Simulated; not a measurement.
# ZnSn2N3: from a guess to a relaxed structure, part 3 of 3

Where does this trial cell of ZnSn2N3 go when cell and atoms are let free?

DFT PBE, scalar-relativistic, plane waves, PAW. The steps go on from the part before.

**4. Coarse relaxation, continued**

The end of the coarse run is made exact in the group found at a tolerance of 0.06 Å and reduced to its primitive cell.

input.yaml reads:

```yaml
crystal:
  lattice:
    - [3.2505053856, 0.0, 0.0]
    - [0.0, 3.2505053856, 0.0]
    - [0.0, 0.0, 10.2591410844]
  atoms:
    - { symbol: Zn, position: [0.5, 0.5, 0.0] }
    - { symbol: Sn, position: [0.5, 0.5, 0.2674838745] }
    - { symbol: Sn, position: [0.5, 0.5, 0.7325161255] }
    - { symbol: "N", position: [0.0, 0.0, 0.0] }
    - { symbol: "N", position: [0.0, 0.5, 0.3763023808] }
    - { symbol: "N", position: [0.5, 0.0, 0.6236976192] }
basis:
  ecutwfc: 420
kpoints:
  mp_grid: { grid: [6, 6, 2] }
hamiltonian:
  xc: pbe
scf:
  occupations: { method: gaussian, width: 0.1 }
  lower_state_search: "off"
output:
  forces: true
  stress: true
  eigenvalues: true
relax:
  adjacent_minimum: "off"
  f_tol: 0.04
  max_steps: 70
  cell: { stress_tol: 0.4 }
```

Started as:

```
dft run input.yaml --threads 1 --pin off --max-ram 2560MiB --backend cpu --events-out ev --progress --plain --runs-dir out
```

The log of the run, shortened:

```text
[...]
relax step   4: F+E_penalty+E_count = -16511.49169422 eV  Δ(F+E_penalty+E_count) = +1.902e-3 eV  max|allowed force component| = 1.646e-2 eV/Å  Δτ_max = 0.0000 Å  P = -0.071 GPa  Ω = 107.197 Å³  stress off target by 2.21e-1 GPa  SCF on the basis re-selected at this cell (its energy is not [...]
SCF converged after 7 iterations
Free energy (F): -16511.491694 eV
[...]
E sigma→0 (E₀):  -16511.476745 eV
[...]
    - [0.0, 3.259191353010729, 0.0]
    - [-3.625951133799387e-33, 0.0, 10.091708767914149]
  atoms:
    - { symbol: Zn, position: [0.5, 0.5, 1.127270117258074e-19] }
    - { symbol: Sn, position: [0.5, 0.5, 0.2734444955656448] }
    - { symbol: Sn, position: [0.5, 0.5, 0.7265555044343553] }
    - { symbol: N, position: [1.7602237799074677e-33, 0.0, 1.1272701172580744e-19] }
    - { symbol: N, position: [-1.0837843469556501e-33, 0.5, 0.38515008164212894] }
    - { symbol: N, position: [0.5, 0.0, 0.6148499183578712] }
```

Wall time 27 s (1 thread of Intel Xeon at 2.70GHz, shared host); peak memory 0.41 GiB.

**5. Relaxation on the finer mesh**

The end of the coarse run is made exact in the group found at a tolerance of 0.06 Å and reduced to its primitive cell.

input.yaml reads:

```yaml
crystal:
  lattice:
    - [3.259191353, 0.0, 0.0]
    - [0.0, 3.259191353, 0.0]
    - [0.0, 0.0, 10.0917087679]
  atoms:
    - { symbol: Zn, position: [0.5, 0.5, 0.0] }
    - { symbol: Sn, position: [0.5, 0.5, 0.2734444956] }
    - { symbol: Sn, position: [0.5, 0.5, 0.7265555044] }
    - { symbol: "N", position: [0.0, 0.0, 0.0] }
    - { symbol: "N", position: [0.0, 0.5, 0.3851500816] }
    - { symbol: "N", position: [0.5, 0.0, 0.6148499184] }
basis:
  ecutwfc: 420
kpoints:
  mp_grid: { grid: [12, 12, 4] }
hamiltonian:
  xc: pbe
scf:
  occupations: { method: gaussian, width: 0.1 }
output:
  forces: true
  stress: true
  eigenvalues: true
relax:
  adjacent_minimum: "off"
  f_tol: 0.01
  max_steps: 80
  cell: { stress_tol: 0.05 }
```

Started as:

```
dft run input.yaml --threads 1 --pin off --max-ram 2560MiB --backend cpu --events-out ev --progress --plain --runs-dir out
```

The log of the run:

```text
Warning: RAYON_NUM_THREADS=1 ignored (pool sized by the plan → 1); use --threads N
[... 10 set-up lines as earlier in the session ...]
Crystal: 6 atoms, lattice volume = 107.197 Å³
Basis set: ecut = 420 eV, 2113 PW (Γ), exchange–correlation on 48×48×144 points (8 copies of the dense FFT grid, shifted against one another)
Bands: 34, of which v1, the nominal top of the filled ones, is band 28 counted from 1 (27 counted from 0)
[... 2 set-up lines as earlier in the session ...]
k-points: 84 of 576 (time reversal used)
[... 10 set-up lines as earlier in the session ...]
SCF iter   1: F=—  HF=-16511.504127 eV  |F-HF|=—  |Δ(HF+E_count)|=         —  Δρ=7.57e-3  dr2=2.50e-2  ethr=1.77e-3  ⟨swp⟩=6.7  Hψ=13100  notcnv=0
preconditioner: auto → LDOS  [metal: Δε(μ)=0.005 eV  Ē_g=14.633 eV  σ=0.100 eV  W_gap=0.03  n_scr=26 (ndim 8)  ℏωp=26.6 eV  f_vac=0.012  D(μ)=5.28/eV (n_scr^D=48)  β→1.0]
SCF iter   2: F=—  HF=-16511.502126 eV  |F-HF|=—  |Δ(HF+E_count)|=   2.00e-3  Δρ=2.58e-3  dr2=1.22e-2  ethr=4.54e-5  ⟨swp⟩=2.1  Hψ=4975  notcnv=0
SCF iter   3: F=—  HF=-16511.500999 eV  |F-HF|=—  |Δ(HF+E_count)|=   1.13e-3  Δρ=7.80e-4  dr2=7.17e-4  ethr=2.21e-5  ⟨swp⟩=2.1  Hψ=4004  notcnv=0
SCF iter   4: F=—  HF=-16511.501349 eV  |F-HF|=—  |Δ(HF+E_count)|=   3.50e-4  Δρ=9.75e-4  dr2=5.91e-4  ethr=1.30e-6  ⟨swp⟩=2.0  Hψ=3957  notcnv=0
SCF iter   5: F=—  HF=-16511.501066 eV  |F-HF|=—  |Δ(HF+E_count)|=   2.83e-4  Δρ=6.30e-5  dr2=4.58e-6  ethr=1.07e-6  ⟨swp⟩=2.0  Hψ=3633  notcnv=0
SCF iter   6: F=—  HF=-16511.501134 eV  |F-HF|=—  |Δ(HF+E_count)|=   6.83e-5  Δρ=2.66e-5  dr2=9.39e-7  ethr=8.32e-9  ⟨swp⟩=2.0  Hψ=5096  notcnv=0
SCF iter   7: F=—  HF=-16511.501134 eV  |F-HF|=—  |Δ(HF+E_count)|=   3.33e-8  Δρ=8.87e-6  dr2=1.29e-7  ethr=1.71e-9  ⟨swp⟩=2.0  Hψ=4315  notcnv=0
SCF iter   8: F=-16511.501134 eV  HF=-16511.501134 eV  |F-HF|=4.34e-9  |Δ(HF+E_count)|=   1.10e-8  Δρ=1.65e-6  dr2=6.34e-9  ethr=1.82e-10  ⟨swp⟩=8.9  Hψ=11463  notcnv=0
SCF 1 converged in 8 iterations: F = -16511.501134 eV  dr2 = 6.34e-9
relax step   1: F+E_penalty+E_count = -16511.50113407 eV  Δ(F+E_penalty+E_count) = +0.000e0 eV  max|allowed force component| = 4.066e-2 eV/Å  Δτ_max = 0.0000 Å  P = -0.137 GPa  Ω = 107.197 Å³  (8 SCF iters, dr2 threshold 1.00e-7 eV, accepted)
Crystal: 6 atoms, lattice volume = 106.894 Å³
Basis set: ecut = 420 eV, 2097 PW (Γ), exchange–correlation on 48×48×144 points (8 copies of the dense FFT grid, shifted against one another)
[... 2 set-up lines as earlier in the session ...]
iter 1 solved again at ethr=2.24e-6 eV; its pass at ethr=3.10e-3 eV (dr2=1.23e-3 eV) is discarded
SCF iter   1: F=—  HF=-16511.502578 eV  |F-HF|=—  |Δ(HF+E_count)|=         —  Δρ=8.50e-4  dr2=1.31e-3  ethr=2.24e-6  ⟨swp⟩=2.0  Hψ=14093  notcnv=0
preconditioner: auto → LDOS  [metal: Δε(μ)=0.005 eV  Ē_g=14.647 eV  σ=0.100 eV  W_gap=0.03  n_scr=26 (ndim 8)  ℏωp=26.6 eV  f_vac=0.012  D(μ)=5.29/eV (n_scr^D=48)  β→1.0]
SCF iter   2: F=—  HF=-16511.502443 eV  |F-HF|=—  |Δ(HF+E_count)|=   1.35e-4  Δρ=3.97e-4  dr2=1.32e-4  ethr=2.24e-6  ⟨swp⟩=2.1  Hψ=4282  notcnv=0
SCF iter   3: F=—  HF=-16511.502506 eV  |F-HF|=—  |Δ(HF+E_count)|=   6.32e-5  Δρ=2.23e-4  dr2=4.12e-5  ethr=2.40e-7  ⟨swp⟩=2.0  Hψ=5183  notcnv=0
SCF iter   4: F=—  HF=-16511.502494 eV  |F-HF|=—  |Δ(HF+E_count)|=   1.22e-5  Δρ=6.94e-5  dr2=6.21e-6  ethr=7.50e-8  ⟨swp⟩=2.0  Hψ=3476  notcnv=0
SCF iter   5: F=-16511.502492 eV  HF=-16511.502492 eV  |F-HF|=1.25e-7  |Δ(HF+E_count)|=   1.22e-6  Δρ=2.01e-5  dr2=4.98e-7  ethr=9.43e-10  ⟨swp⟩=5.5  Hψ=14714  notcnv=0
SCF 2 converged in 5 iterations: F = -16511.502492 eV  dr2 = 4.98e-7
relax step   2: F+E_penalty+E_count = -16511.50249222 eV  Δ(F+E_penalty+E_count) = -1.358e-3 eV  max|allowed force component| = 2.132e-2 eV/Å  Δτ_max = 0.0010 Å  P = -0.006 GPa  Ω = 106.894 Å³  energy of the carried Pulay correction = +5.750e-4 eV  (5 SCF iters, dr2 threshold 5.19e-7 eV, accepted)
Crystal: 6 atoms, lattice volume = 106.582 Å³
Basis set: ecut = 420 eV, 2089 PW (Γ), exchange–correlation on 48×48×144 points (8 copies of the dense FFT grid, shifted against one another)
iter 1 solved again at ethr=6.72e-6 eV; its pass at ethr=3.10e-3 eV (dr2=3.70e-3 eV) is discarded
SCF iter   1: F=—  HF=-16511.503394 eV  |F-HF|=—  |Δ(HF+E_count)|=         —  Δρ=1.69e-3  dr2=3.97e-3  ethr=6.72e-6  ⟨swp⟩=2.1  Hψ=14138  notcnv=0
preconditioner: auto → Kerker (q_TF=auto, 2.443 Å⁻¹)  [metal: Δε(μ)=0.007 eV  Ē_g=14.652 eV  σ=0.100 eV  W_gap=0.04  n_scr=26 (ndim 8)  ℏωp=26.7 eV  f_vac=0.007  D(μ)=5.24/eV (n_scr^D=48)]
SCF iter   2: F=—  HF=-16511.503267 eV  |F-HF|=—  |Δ(HF+E_count)|=   1.27e-4  Δρ=9.05e-4  dr2=1.09e-3  ethr=6.72e-6  ⟨swp⟩=1.0  Hψ=2856  notcnv=0
SCF iter   3: F=—  HF=-16511.503248 eV  |F-HF|=—  |Δ(HF+E_count)|=   1.93e-5  Δρ=1.47e-4  dr2=2.02e-5  ethr=1.98e-6  ⟨swp⟩=1.0  Hψ=2856  notcnv=0
SCF iter   4: F=—  HF=-16511.503343 eV  |F-HF|=—  |Δ(HF+E_count)|=   9.56e-5  Δρ=8.86e-5  dr2=5.85e-6  ethr=3.67e-8  ⟨swp⟩=2.0  Hψ=4074  notcnv=0
SCF iter   5: F=—  HF=-16511.503341 eV  |F-HF|=—  |Δ(HF+E_count)|=   2.40e-6  Δρ=2.72e-5  dr2=2.19e-6  ethr=1.06e-8  ⟨swp⟩=2.0  Hψ=3895  notcnv=0
SCF iter   6: F=—  HF=-16511.503341 eV  |F-HF|=—  |Δ(HF+E_count)|=   1.42e-7  Δρ=1.13e-5  dr2=4.77e-7  ethr=3.98e-9  ⟨swp⟩=2.0  Hψ=4563  notcnv=0
SCF iter   7: F=—  HF=-16511.503341 eV  |F-HF|=—  |Δ(HF+E_count)|=   4.49e-8  Δρ=3.19e-6  dr2=7.59e-8  ethr=8.68e-10  ⟨swp⟩=2.1  Hψ=3566  notcnv=0
SCF iter   8: F=-16511.503341 eV  HF=-16511.503341 eV  |F-HF|=3.18e-9  |Δ(HF+E_count)|=   2.94e-9  Δρ=1.36e-6  dr2=7.14e-9  ethr=5.16e-11  ⟨swp⟩=5.0  Hψ=9943  notcnv=0
SCF 3 converged in 8 iterations: F = -16511.503341 eV  dr2 = 7.14e-9
relax step   3: F+E_penalty+E_count = -16511.50334092 eV  Δ(F+E_penalty+E_count) = -8.487e-4 eV  max|allowed force component| = 1.028e-3 eV/Å  Δτ_max = 0.0153 Å  P = -0.005 GPa  Ω = 106.582 Å³  energy of the carried Pulay correction = +1.166e-3 eV  (8 SCF iters, dr2 threshold 2.84e-8 eV, accepted)
Initial wavefunctions: pseudopotential atomic-orbital guess (no wavefunctions were taken with the density)
iter 1 solved again at ethr=3.41e-7 eV; its pass at ethr=3.10e-3 eV (dr2=1.88e-4 eV) is discarded
SCF iter   1: F=—  HF=-16511.502172 eV  |F-HF|=—  |Δ(HF+E_count)|=         —  Δρ=5.03e-5  dr2=2.28e-7  ethr=3.41e-7  ⟨swp⟩=3.1  Hψ=19747  notcnv=0
preconditioner: auto → Kerker (q_TF=auto, 2.443 Å⁻¹)  [metal: Δε(μ)=0.006 eV  Ē_g=14.649 eV  σ=0.100 eV  W_gap=0.03  n_scr=26 (ndim 8)  ℏωp=26.7 eV  f_vac=0.008  D(μ)=5.28/eV (n_scr^D=48)]
SCF iter   2: F=—  HF=-16511.502280 eV  |F-HF|=—  |Δ(HF+E_count)|=   1.07e-4  Δρ=2.70e-5  dr2=9.56e-8  ethr=4.15e-10  ⟨swp⟩=3.0  Hψ=5803  notcnv=0
SCF iter   3: F=—  HF=-16511.502285 eV  |F-HF|=—  |Δ(HF+E_count)|=   5.01e-6  Δρ=7.18e-6  dr2=5.73e-9  ethr=1.74e-10  ⟨swp⟩=2.0  Hψ=4135  notcnv=0
SCF iter   4: F=—  HF=-16511.502285 eV  |F-HF|=—  |Δ(HF+E_count)|=   3.53e-7  Δρ=1.17e-6  dr2=1.97e-9  ethr=1.04e-11  ⟨swp⟩=2.0  Hψ=4352  notcnv=0
SCF iter   5: F=—  HF=-16511.502285 eV  |F-HF|=—  |Δ(HF+E_count)|=  1.20e-10  Δρ=4.93e-7  dr2=7.49e-10  ethr=3.59e-12  ⟨swp⟩=2.0  Hψ=3402  notcnv=0
SCF iter   6: F=—  HF=-16511.502285 eV  |F-HF|=—  |Δ(HF+E_count)|=  8.37e-11  Δρ=1.77e-7  dr2=2.06e-10  ethr=1.36e-12  ⟨swp⟩=2.6  Hψ=3857  notcnv=0
SCF iter   7: F=-16511.502285 eV  HF=-16511.502285 eV  |F-HF|=3.27e-11  |Δ(HF+E_count)|=  3.64e-12  Δρ=7.26e-8  dr2=3.87e-11  ethr=1.00e-12  ⟨swp⟩=4.9  Hψ=9725  notcnv=0
SCF 4 converged in 7 iterations: F = -16511.502285 eV  dr2 = 3.87e-11
relax step   4: F+E_penalty+E_count = -16511.50228498 eV  Δ(F+E_penalty+E_count) = +1.056e-3 eV  max|allowed force component| = 1.215e-3 eV/Å  Δτ_max = 0.0000 Å  P = -0.018 GPa  Ω = 106.582 Å³  stress off target by 3.37e-2 GPa  SCF on the basis re-selected at this cell (its energy is not comparable with the rows above)  (7 SCF iters)
basis re-selected at this cell: Δ(F+E_penalty+E_count) = +1.056e-3 eV, ΔP = -0.013 GPa vs the last step (what re-selecting the basis moved, of the pressure what is left beyond the Pulay correction that the steps carried, after the strain that the cell walked since its last selection, with what the two solves' SCF thresholds leave and, on support functions, any second-order correction that the steps lacked; it is no measure of the basis error at this ecutwfc). This SCF's stress stands 3.37e-2 GPa from its target on what of the cell is left free (relax.cell.stress_tol is 5.00e-2 GPa) and its largest allowed force component is 1.21e-3 eV/Å (relax.f_tol is 1.00e-2 eV/Å): within both
SCF converged after 7 iterations
Free energy (F): -16511.502285 eV
Harris-Foulkes:  -16511.502285 eV  (|F-HF|=3.27e-11)
Internal energy: -16511.475890 eV  (E = F + TS)
E sigma→0 (E₀):  -16511.489088 eV
Entropy (-TS):   -0.026395 eV (-4.399 meV/atom)
Fermi energy:    7.007844 eV
--- Per-component energies (eV) ---
  E_band       = -230.545739
  E_kinetic    = 877.080720
  E_local      = -4592.515155  (includes V_loc(G=0)·N_el)
  E_nonlocal   = 690.764678
  E_hartree    = 2213.204081
  E_xc         = -1073.887768
  E_vxc        = -461.907509  (∫ρ·V_xc dr)
  E_paw        = -10485.238764  (= ΣΔE_a)
  E_vpaw       = -1170.376398  (= ΣTr[D̂ρ^β])
  E_aug_tail   = -0.000102  (compensation charges beyond the density's cutoff)
  E_ewald      = -4140.883580
  E_smearing   = -0.026395  (= −TS)
  E_closure    = 0.000000  (closes the sum)
  Σ components = -16511.502285   (vs F -16511.502285, Δ=0.00e0)
--- Forces (eV/Å), atoms counted from 1 ---
  atom   1  Zn     0.00000000     0.00000000     0.00000000
  atom   2  Sn     0.00000000     0.00000000     0.00121479
  atom   3  Sn     0.00000000     0.00000000    -0.00121479
  atom   4  N     -0.00000000     0.00000000     0.00000000
  atom   5  N     -0.00000000     0.00000000     0.00017648
  atom   6  N     -0.00000000     0.00000000    -0.00017648
  max |Σ_I F_I| component: 4.41e-16 eV/Å
--- Stress (GPa, compression-positive) ---
       -0.010452       0.000000      -0.000000
        0.000000      -0.010452       0.000000
       -0.000000       0.000000      -0.033659
  P = ⅓ Tr σ = -0.0182 GPa (-0.182 kbar)
--- Band table (eV; the first three rows and the last of 84) ---
  k-point 0: bands = ["-14.3964", "-14.3945", "-14.0063", "-14.0013", "-13.9991", "-13.9991", "-13.9732", "-13.9732", "-13.8875", "-13.8875", "-7.5493", "-7.1913", "-6.1509", "-0.0369", "0.7090", "0.7343", "0.8046", "0.8046", "0.9716", "1.6979", "5.0035", "5.0035", "5.5436", "5.8120", "6.1998", "6.1998", "6.4565", "6.4565", "8.1128", "8.2263", "10.4412", "12.1949", "14.6259", "14.6259"]
  k-point 1: bands = ["-14.3964", "-14.3945", "-14.0056", "-14.0020", "-13.9991", "-13.9991", "-13.9732", "-13.9732", "-13.8875", "-13.8875", "-7.5397", "-7.2072", "-6.1431", "0.0022", "0.6132", "0.7092", "0.8046", "0.8046", "0.9716", "1.8099", "5.0051", "5.0051", "5.2266", "6.1877", "6.1877", "6.2391", "6.4670", "6.4670", "7.5603", "8.7305", "10.3952", "12.0556", "14.6250", "14.6250"]
  k-point 2: bands = ["-14.3964", "-14.3946", "-14.0040", "-14.0035", "-13.9991", "-13.9991", "-13.9732", "-13.9732", "-13.8875", "-13.8875", "-7.5293", "-7.2239", "-6.1355", "0.0550", "0.4929", "0.7092", "0.8046", "0.8046", "0.9716", "1.9091", "5.0065", "5.0065", "5.0579", "6.1763", "6.1763", "6.4765", "6.4765", "6.6479", "7.1289", "8.9990", "10.3316", "11.9228", "14.6241", "14.6241"]
  k-point 83: bands = ["-14.2479", "-14.2479", "-14.0331", "-14.0329", "-14.0231", "-14.0231", "-14.0068", "-14.0060", "-13.7868", "-13.7865", "-5.6304", "-5.6304", "-5.1160", "0.2904", "0.4786", "0.6813", "0.6813", "1.0854", "1.1214", "1.4932", "3.7436", "3.7436", "5.0149", "5.0149", "5.1239", "5.6210", "5.7927", "6.2845", "6.5669", "6.5669", "6.6041", "11.1286", "12.5735", "12.5735"]
--- Relaxed structure (3 steps of the walk, 3 accepted, 1 SCFs on fresh bases) ---
  F+E_penalty+E_count = -16511.50228498 eV   max|allowed force component| = 1.215e-3 eV/Å   (the final SCF, on the basis selected at the relaxed cell)
  cell:  # Å, volume = 106.5822 Å³
    - [3.2647591948550576, 0.0, 2.0811470157645307e-33]
    - [0.0, 3.2647591948550576, 0.0]
    - [6.444030838185595e-33, 0.0, 9.999598522900627]
  atoms:
    - { symbol: Zn, position: [0.5000000000000001, 0.5000000000000001, 4.476456025358519e-22] }
    - { symbol: Sn, position: [0.5000000000000001, 0.5000000000000001, 0.2746755385584925] }
    - { symbol: Sn, position: [0.5000000000000001, 0.5000000000000001, 0.7253244614415076] }
    - { symbol: N, position: [1.674280800995108e-34, 0.0, 4.47645602535852e-22] }
    - { symbol: N, position: [-2.462177648522217e-34, 0.5000000000000001, 0.38668541302798687] }
    - { symbol: N, position: [0.5000000000000001, 0.0, 0.6133145869720135] }
```

Wall time 2.1 min (1 thread of Intel Xeon at 2.70GHz, shared host); peak memory 0.55 GiB.

The steps of the relaxation:

| step | E - E(step 1) (eV/cell) | largest force component (eV/Å) | pressure (GPa) | volume (Å³) |
| --- | --- | --- | --- | --- |
| 1 | 0.0000 | 0.0407 | -0.14 | 107.20 |
| 2 | -0.0014 | 0.0213 | -0.01 | 106.89 |
| 3 | -0.0022 | 0.0010 | 0.00 | 106.58 |
| 4 | -0.0012 | 0.0012 | -0.02 | 106.58 |

Step 1 is the start. Step 4 repeats the geometry before it on a plane-wave basis chosen anew for that cell, so its energy need not be comparable with the rows above.

|  | before | after | change |
| --- | --- | --- | --- |
| a (Å) | 3.259 | 3.265 | +0.2 % |
| b (Å) | 3.259 | 3.265 | +0.2 % |
| c (Å) | 10.092 | 10.000 | -0.9 % |
| volume (Å³/atom) | 17.87 | 17.76 | -0.6 % |
| shortest distance (Å) | 1.982 | 1.980 | -0.1 % |
| space group (0.01 Å) | P-4m2 | P-4m2 | same |

Forces and stress were held to the start's 8 operations: a distortion of lower symmetry was not tested.

**6. A further run, with the input changed**

input.yaml, as its differences from that of step 5:

```diff
@@ -14,2 +14,3 @@
   ecutwfc: 420
+  ecutrho_ratio: 0
 kpoints:
@@ -20,6 +21,7 @@
   occupations: { method: gaussian, width: 0.1 }
+  max_iter: 50
 output:
   forces: true
+  eigenvalues: true
   stress: true
-  eigenvalues: true
 relax:
```

Started as:

```
dft run input.yaml --threads 1 --pin off --max-ram 2560MiB --backend cpu --events-out ev --progress --plain --runs-dir out
```

The log of the run:

```text
Error: invalid value for `basis.ecutrho_ratio`: must be in [1, 1024]; got 0
```

It took 0.14 s on 1 thread of Intel Xeon at 2.70GHz, shared host; peak memory 0.083 GiB.

**7. Reading the log**

The run ended at the input check. It says: «invalid value for `basis.ecutrho_ratio`: must be in [1, 1024]; got 0»

Look at the input: basis.ecutrho_ratio is 0. A value lies outside the range that the key allows.

What to do: delete basis.ecutrho_ratio (the default then holds).

**8. Summary of results**

This closing draws on all 3 parts. Changes of volume or cell count from the first structure of part 1.

```
                                                                       quantity                                                                       value
                                         symmetry at the end (tolerance 0.05 Å)                                                 space group P-4m2 (No. 115)
                                                              conventional cell  a = 3.265 Å, b = 3.265 Å, c = 10.000 Å, α = 90.00°, β = 90.00°, γ = 90.00°
                                                                         volume                                                               17.76 Å³/atom
energy over the elements (uncorrected; H, N, O, F and Cl as molecules), grey Sn                                                               +1.33 eV/atom
                                                                gap on the mesh                                                                none (metal)
```

The space group P-4m2 (No. 115) is kept, and the volume per atom shrinks by 6.1 % from the first guess. The formation energy is positive, so the separate elements lie lower. No finished test with a distortion of lower symmetry is shown, so the end may be a saddle point. The final runs have no spin polarisation, so no magnetic state was tried and one may lie lower.
